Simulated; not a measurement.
**CoTe3Mo: one candidate of a structure search**

Aim: relax a trial structure of CoTe3Mo and see where it ends.

Program: an electronic-structure code. Level of theory: DFT PBE, scalar-relativistic, plane waves, PAW. These are calculated values, not measurements.

### Step 1. Starting point

It takes space group R-3m (No. 166, trigonal). The conventional cell has a = 7.227 Å, b = 7.227 Å, c = 10.345 Å, α = 90.00°, β = 90.00°, γ = 120.00°. Co (site symmetry -3m) has 6 Te at 2.71 Å as nearest neighbours. Around Te (site symmetry 2/m) lie 2 Co at 2.71 Å and 2 Mo at 3.61 Å. Around Mo (site symmetry -3m) lie 12 Te at 3.61 to 4.03 Å.

Coordinates:

```cif
data_structure
_symmetry_space_group_name_H-M 'R-3m:H'
_symmetry_Int_Tables_number 166
_cell_length_a 7.2265
_cell_length_b 7.2265
_cell_length_c 10.3445
_cell_angle_alpha 90.000
_cell_angle_beta 90.000
_cell_angle_gamma 120.000
_cell_volume 467.84
loop_
_atom_site_label
_atom_site_type_symbol
_atom_site_symmetry_multiplicity
_atom_site_Wyckoff_symbol
_atom_site_fract_x
_atom_site_fract_y
_atom_site_fract_z
_atom_site_occupancy
Co1 Co 3 b 0.33333 0.66667 0.16667 1
Te1 Te 9 e 0.16667 0.33333 0.33333 1
Mo1 Mo 3 a 0.00000 0.00000 0.00000 1
```

The cell is invented: random cell by space group and Wyckoff sites (R-3m, No. 166). Its size is a rough estimate.

### Step 2. Probe: one point on a coarse mesh

Input file input.yaml:

```yaml
crystal:
  lattice:
    - [3.61325248, 2.08611229, 3.44817174]
    - [-3.61325248, 2.08611229, 3.44817174]
    - [0.0, -4.17222459, 3.44817174]
  atoms:
    - { symbol: Co, position: [0.5, 0.5, 0.5], spin: 3.0 }
    - { symbol: Te, position: [0.5, 0.5, 0.0] }
    - { symbol: Te, position: [0.0, 0.5, 0.5] }
    - { symbol: Te, position: [0.5, 0.0, 0.5] }
    - { symbol: Mo, position: [0.0, 0.0, 0.0] }
basis:
  ecutwfc: 420
kpoints:
  mp_grid: { grid: [3, 3, 3] }
hamiltonian:
  xc: pbe
scf:
  occupations: { method: gaussian, width: 0.1 }
  lower_state_search: "off"
output:
  forces: true
  stress: true
  eigenvalues: true
  populations: true
magnetization:
  spin_polarized: true
```

Started as:

```
> dft run input.yaml --threads 1 --pin off --max-ram 2560MiB --backend cpu --events-out ev --progress --plain --runs-dir out
```

The log of the run, shortened:

```text
[...]
SCF converged after 30 iterations
Magnetization: -1.8239 μB (38.5880 up, 40.4120 down)
Absolute magnetization: 6.9853 μB (∫|ρ↑−ρ↓|, with the PAW one-centre terms)
Spin contamination: 2.3418 ħ² per cell (⟨S²⟩ above its minimum at these occupations)
Per-site moments (μB) at R_I (Å): [(1.3208019807586175, 1.116369852240222), (0.22288510148021207, 1.116369852240222), (0.2228851014802113, 1.116369852240222), (0.22288510148021137, 1.116369852240222), (-3.964547689230864, 1.4904666484841433)]
Free energy (F): -31016.884104 eV
[...]
E sigma→0 (E₀):  -31016.870210 eV
Entropy (-TS):   -0.027787 eV (-5.557 meV/atom)
Fermi energy:    8.387630 eV
[...]
  atom   2  Te    -0.00000000    -0.00000000     0.00000000
  atom   3  Te     0.00000000    -0.00000000     0.00000000
  atom   4  Te     0.00000000     0.00000000     0.00000000
  atom   5  Mo     0.00000000    -0.00000000     0.00000000
[...]
--- Stress (GPa, compression-positive) ---
       -8.159152       0.000000       0.000000
       -0.000000      -8.159152      -0.000000
       -0.000000      -0.000000      -5.205378
  P = ⅓ Tr σ = -7.1746 GPa (-71.746 kbar)
--- Band table (eV; the first three rows and the last of 12) ---
[...]
--- Löwdin populations: 5 sites ---
  site symbol       q [e]    m [muB]
     0     Co     16.5677     1.3116
     1     Te     16.1836     0.4527
     2     Te     16.1836     0.4527
     3     Te     16.1836     0.4527
     4     Mo     13.5431    -4.4428
  spilling = 0.004283 (of n_electrons = 79.000000)
```

Run time: 16 s. Hardware: 1 thread of Arm Neoverse V1, shared host; peak memory 0.46 GiB.

Site by site:

| atom | moment in the atom's sphere (μB) | Löwdin electrons |
| --- | --- | --- |
| Co1 | 1.32 | 16.57 |
| Te2 | 0.22 | 16.18 |
| Te3 | 0.22 | 16.18 |
| Te4 | 0.22 | 16.18 |
| Mo5 | -3.96 | 13.54 |

The Löwdin counts miss 0.34 of the 79 electrons, which the atomic orbitals do not span, so they are no charges.

The probe gives pressure -7.2 GPa, largest force 0.00 eV/Å, gap on this mesh none (metal). A guess like this is first relaxed loosely on the coarse mesh.

[end of part 1 of 3]
